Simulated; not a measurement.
This script makes vertical energies of changing the electron count of BH5S2Si, SMILES [SiH3]BSS with the Python package of the program (0.2.0).

`ip_bh5s2si.py`:
```python
"""Vertical ionisation energy of BH5S2Si."""

import dft as az
from ase import Atoms

params = {
    "basis_set": "def2-TZVP",
    "xc": "r2scan0",
}


def total_energy(molecule, charge=0, unpaired=0):
    calc = molecule.calculation().basis(gaussian=params["basis_set"]).functional(params["xc"])
    if charge:
        calc = calc.charge(charge)
    if unpaired:
        calc = calc.spin("collinear", total=unpaired)
    report = calc.run().report
    if report["published_state_doubts"]:
        print("  doubts:", report["published_state_doubts"])
    return report["free_energy_ev"]

atoms = Atoms(["Si", "B", "S", "S", "H", "H", "H", "H", "H"], positions=[
    [0.452, 0.5375, -1.3804],
    [-0.2545, -0.739, -0.13],
    [0.7304, -1.1572, 1.3846],
    [-0.1299, 0.353, 2.5529],
    [-0.561, 0.7237, -2.5078],
    [0.5704, 1.887, -0.7056],
    [1.7254, 0.1436, -1.9267],
    [-1.2453, -1.2583, -0.3271],
    [-1.199, -0.5367, 3.023],
])
geometry = az.Crystal.molecule_from_ase(atoms)

# total-energy differences at one geometry
parent = total_energy(geometry, 0, 0)
cation = total_energy(geometry, 1, 1)
print(f"E(N)   = {parent:.5f} eV")
print(f"E(N-1) = {cation:.5f} eV  (1 unpaired)")
print(f"vertical ionisation energy {cation - parent:.3f} eV")
```

What does it cost to change the electron count at this fixed geometry?

At this unrelaxed geometry removing an electron costs 8.84 eV.

The run itself:

```console
$ python ip_bh5s2si.py
E(N)   = -30303.10866 eV
E(N-1) = -30294.27192 eV  (1 unpaired)
vertical ionisation energy 8.837 eV
```

Caveats:
- Total energies depend on the basis set; only differences at equal settings carry meaning.
- The geometry is a force-field or estimated start, not a minimum of this method, and the basis set is short of its limit. All parts are taken at fixed geometry, without zero-point energy. At an unrelaxed start these energies can be a whole eV from those at the minimum, and a small affinity can change sign.
- Timing: 43 s on 1 thread of Arm Neoverse V2 (shared host), peak memory 0.61 GiB.
